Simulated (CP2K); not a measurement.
# C2H3BClFO2 (SMILES CC(=O)OB(F)Cl) at MNDO

What is the vertical singlet–triplet gap of C2H3BClFO2 at MNDO? 

Program for the calculation: CP2K 2026.2.

1 further run of the same task is left out (it didn't finish).

### Step 1. The system as given

C2H3BClFO2: 10 atoms, total charge 0, spin state singlet. SMILES: `CC(=O)OB(F)Cl`. The shape comes from a force field and isn't a relaxed structure. This is one conformer, not always the lowest.

Bond lengths: C1–C2 1.528 Å, C2–O3 1.281 Å, C2–O4 1.437 Å, O4–B5 1.466 Å, B5–F6 1.442 Å, B5–Cl7 1.873 Å, C1–H8 1.107 Å, C1–H9 1.033 Å, C1–H10 1.123 Å. Some angles: C1–C2–O3 119.9°, C1–C2–O4 118.6°, O3–C2–O4 121.2°, C2–O4–B5 122.9°, O4–B5–F6 123.7°, O4–B5–Cl7 117.7°, F6–B5–Cl7 118.5°, C2–C1–H8 104.9°, C2–C1–H9 110.2°, C2–C1–H10 107.7°.

### Step 2. Energy and gradient at MNDO

File qs.inp:

```
&GLOBAL
   PROJECT_NAME qs
   RUN_TYPE ENERGY_FORCE
   PRINT_LEVEL MEDIUM
&END
&FORCE_EVAL
   METHOD QS
   &DFT
      &QS
         METHOD MNDO
         EPS_DEFAULT 1.0E-10
         &SE
            &COULOMB
               CUTOFF [angstrom] 50
               RC_RANGE [angstrom] 0
            &END
            &EXCHANGE
               CUTOFF [angstrom] 50
               RC_RANGE [angstrom] 0
            &END
         &END
      &END
      &POISSON
         PERIODIC NONE
         POISSON_SOLVER ANALYTIC
      &END
      &SCF
         SCF_GUESS ATOMIC
         EPS_SCF 1.0E-07
         MAX_SCF 100
         ADDED_MOS 4
         &DIAGONALIZATION
            ALGORITHM STANDARD
         &END
         &MIXING
            METHOD DIRECT_P_MIXING
            ALPHA 0.4
         &END
      &END
      &PRINT
         &MOMENTS
            PERIODIC F
            REFERENCE COM
            MAX_MOMENT 1
         &END
         &MO ON
            ENERGIES T
            OCCUPATION_NUMBERS T
            NDIGITS 6
            &EACH
               QS_SCF 0
            &END
            ADD_LAST NUMERIC
         &END
         &HIRSHFELD OFF
         &END
      &END
   &END
   &SUBSYS
      &CELL
         ABC 18.6 21.4 19.3
         PERIODIC NONE
      &END
      &COORD
         UNIT bohr
         C     -0.7065686    -3.3820428    -0.0205980
         C     -0.4157397    -0.5926181    -0.7114819
         O     -0.9803899     0.1645951    -2.9409808
         O      0.7388829     1.0780888     1.0915058
         B      1.1000096     3.7836096     0.6213419
         F      0.5363043     4.9949241    -1.7540438
         Cl     2.4848009     5.7364526     3.2285971
         H     -2.4676044    -3.9899677    -0.9733979
         H      0.8556680    -4.3887000    -0.6154838
         H     -0.9883268    -3.5010956     2.0802105
      &END
      &TOPOLOGY
         &CENTER_COORDINATES
         &END
      &END
   &END
   &PRINT
      &FORCES ON
      &END
   &END
&END
```

Command:

```sh
$ OMP_NUM_THREADS=1 cp2k.psmp qs.inp > qs.out
```

The program printed:

```text
CP2K| version string:                                       CP2K version 2026.2
[...]
 GLOBAL| Method name                                                        CP2K
[...]
 GLOBAL| Run type                                                   ENERGY_FORCE
[...]
                             - Atoms:                                         10
[...]
                             - Spherical basis functions:                     31
[...]
 Number of electrons:                                                         40
[...]
     1 P_Mix/Diag. 0.40E+00    0.0     0.84272632       -59.3808998384 -5.94E+01
[...]
    23 DIIS/Diag.  0.26E-07    0.0     0.00000005       -67.9668542744  5.68E-14
  *** SCF run converged in    23 steps ***
  Core-core repulsion energy [eV]:                           3546.42705965833238
  Core Hamiltonian energy [eV]:                             -3042.84001841256077
  Two-electron integral energy [eV]:                        -4706.11840485602988
  Electronic energy [eV]:                                   -5395.89922084057525
  Total energy [eV]:                                        -1849.47216118224333
  Atomic reference energy [eV]:                              1841.29972809796186
  Heat of formation [kcal/mol]:                              -188.46079897478202
[...]
 SE_DIPOLE| Moment [Debye]          0.19127433       2.97599892      -1.67463226
 SE_DIPOLE| Derivative [a.u.]       0.00000000       0.00000000       0.00000000
 ENERGY| Total FORCE_EVAL ( QS ) energy [hartree]            -67.966854274360429
 FORCES| Atomic forces [hartree/bohr]
 FORCES|   Atom     x               y               z               |f|
 FORCES|      1 -5.18140077E-02  5.39869383E-02  3.97926567E-02   8.47510261E-02
 FORCES|      2  9.51278689E-03  5.58122668E-02 -7.25783118E-02   9.20495171E-02
 FORCES|      3  2.73868964E-02 -2.10885443E-02  1.09040112E-01   1.14387564E-01
 FORCES|      4 -2.61064022E-02  5.21989549E-02 -7.50349116E-02   9.50605759E-02
 FORCES|      5 -1.57427525E-02  3.38703682E-03 -6.44471047E-02   6.64284245E-02
 FORCES|      6  2.80513639E-02 -6.41932087E-02  1.23826284E-01   1.42269447E-01
 FORCES|      7 -2.00577859E-02 -2.85739729E-02 -3.58375213E-02   5.00311367E-02
 FORCES|      8 -8.25835388E-04 -9.93509111E-03  1.29970000E-03   1.00537187E-02
 FORCES|      9  4.73559292E-02 -3.40258934E-02 -1.67559262E-02   6.06721231E-02
 FORCES|     10  2.23980721E-03 -7.56848653E-03 -9.30497634E-03   1.22016929E-02
 FORCES| Sum     6.93889390E-16 -7.77156117E-16 -7.07767178E-16
 FORCES| Total atomic force                                       1.25951915E-15
[...]
```

Run time: 0.85 s. Hardware: 1 thread of Intel Xeon 6975P-C (Granite Rapids), shared host; peak memory 0.19 GiB.

### Step 3. The triplet

File qs.inp:

```
&global
   project_name qs
   run_type ENERGY_FORCE
   print_level MEDIUM
&end global
&force_eval
   method Quickstep
   &dft
      multiplicity 3
      unrestricted_kohn_sham T
      &qs
         method MNDO
         eps_default 1.0E-10
         &se
            &coulomb
               cutoff [angstrom] 50
               rc_range [angstrom] 0
            &end coulomb
            &exchange
               cutoff [angstrom] 50
               rc_range [angstrom] 0
            &end exchange
         &end se
      &end qs
      &poisson
         periodic NONE
         poisson_solver ANALYTIC
      &end poisson
      ! self-consistent field
      &scf
         scf_guess ATOMIC
         eps_scf 1.0E-07
         max_scf 80
         &diagonalization
            algorithm STANDARD
         &end diagonalization
         &mixing
            method DIRECT_P_MIXING
            alpha 0.4
         &end mixing
      &end scf
      ! extra output
      &print
         &moments
            periodic F
            reference COM
            max_moment 1
         &end moments
         &mo ON
            energies T
            occupation_numbers T
            ndigits 6
            &each
               qs_scf 0
            &end each
            add_last NUMERIC
         &end mo
         &hirshfeld OFF
         &end hirshfeld
      &end print
   &end dft
   &subsys
      &cell
         abc 18.6 21.4 19.3
         periodic NONE
      &end cell
      &coord
         UNIT bohr
         C     -0.7065686    -3.3820428    -0.0205980
         C     -0.4157397    -0.5926181    -0.7114819
         O     -0.9803899     0.1645951    -2.9409808
         O      0.7388829     1.0780888     1.0915058
         B      1.1000096     3.7836096     0.6213419
         F      0.5363043     4.9949241    -1.7540438
         Cl     2.4848009     5.7364526     3.2285971
         H     -2.4676044    -3.9899677    -0.9733979
         H      0.8556680    -4.3887000    -0.6154838
         H     -0.9883268    -3.5010956     2.0802105
      &end coord
      &topology
         &center_coordinates
         &end center_coordinates
      &end topology
   &end subsys
   &print
      &forces ON
      &end forces
   &end print
&end force_eval
```

Command:

```sh
$ OMP_NUM_THREADS=1 cp2k.psmp qs.inp > qs.out
```

The program printed:

```text
CP2K| version string:                                       CP2K version 2026.2
[...]
 GLOBAL| Method name                                                        CP2K
[...]
 GLOBAL| Run type                                                   ENERGY_FORCE
[...]
                             - Atoms:                                         10
[...]
                             - Spherical basis functions:                     31
[...]
 Number of electrons:                                                         21
[...]
     1 P_Mix/Diag. 0.40E+00    0.0     0.58124809       -59.3808998384 -5.94E+01
[...]
    78 DIIS/Diag.  0.18E-07    0.0     0.00000006       -67.8167261918  4.74E-10
  *** SCF run converged in    78 steps ***
  Core-core repulsion energy [eV]:                           3546.42705965833238
  Core Hamiltonian energy [eV]:                             -3032.09290594946833
  Two-electron integral energy [eV]:                        -4719.44224401732572
  Electronic energy [eV]:                                   -5391.81402795813119
  Total energy [eV]:                                        -1845.38696829979904
  Atomic reference energy [eV]:                              1841.29972809796186
  Heat of formation [kcal/mol]:                               -94.25400564265730
[...]
 SE_DIPOLE| Moment [Debye]          3.02192822       8.64042661       2.79681523
 SE_DIPOLE| Derivative [a.u.]       0.00000000       0.00000000       0.00000000
 ENERGY| Total FORCE_EVAL ( QS ) energy [hartree]            -67.816726191790977
 FORCES| Atomic forces [hartree/bohr]
 FORCES|   Atom     x               y               z               |f|
 FORCES|      1 -6.11823649E-02  4.11187948E-02  2.65975146E-02   7.83674986E-02
 FORCES|      2  6.27677407E-02  5.00352957E-02  7.04276265E-02   1.06786566E-01
 FORCES|      3 -3.44470488E-03  1.63026916E-03  2.74001994E-03   4.69377018E-03
 FORCES|      4 -5.61004186E-02 -2.97695282E-02 -1.03663777E-01   1.21571627E-01
 FORCES|      5 -6.00355395E-03  5.62956341E-02 -5.70890629E-02   8.04015061E-02
 FORCES|      6  2.26717132E-02 -5.94817197E-02  1.02480026E-01   1.20640943E-01
 FORCES|      7 -8.02758428E-03 -9.77766815E-03 -1.67527796E-02   2.09928685E-02
 FORCES|      8 -1.85996662E-03 -1.23667330E-02  1.59510085E-03   1.26071372E-02
 FORCES|      9  4.83897306E-02 -3.34054713E-02 -1.70054318E-02   6.12100992E-02
 FORCES|     10  2.78940868E-03 -4.27887334E-03 -9.32923620E-03   1.06359864E-02
 FORCES| Sum     3.88578059E-16 -9.43689571E-16  4.99600361E-16
 FORCES| Total atomic force                                       1.13628493E-15
[...]
```

Run time: 0.99 s. Hardware: 1 thread of Intel Xeon 6975P-C (Granite Rapids), shared host; peak memory 0.18 GiB.

### Step 4. Outcome

Level: MNDO.

```
                                          quantity            value
                             singlet: total energy     -67.96685 Eh
                            singlet: dipole moment           3.42 D
                              singlet: HOMO energy        -11.98 eV
                              singlet: LUMO energy         -1.15 eV
                            singlet: HOMO–LUMO gap         10.83 eV
singlet: heat of formation at this unrelaxed shape  -188.5 kcal/mol
                 singlet: largest force on an atom       7.316 eV/Å
                             triplet: total energy     -67.81673 Eh
                            triplet: dipole moment           9.57 D
       triplet: HOMO energy (highest over α and β)         -7.22 eV
triplet: heat of formation at this unrelaxed shape   -94.3 kcal/mol
                 triplet: largest force on an atom       6.251 eV/Å
  vertical energy of the triplet above the singlet         4.085 eV
```

What this shows: At this shape the triplet lies 4.09 eV (394 kJ/mol) above the singlet. 
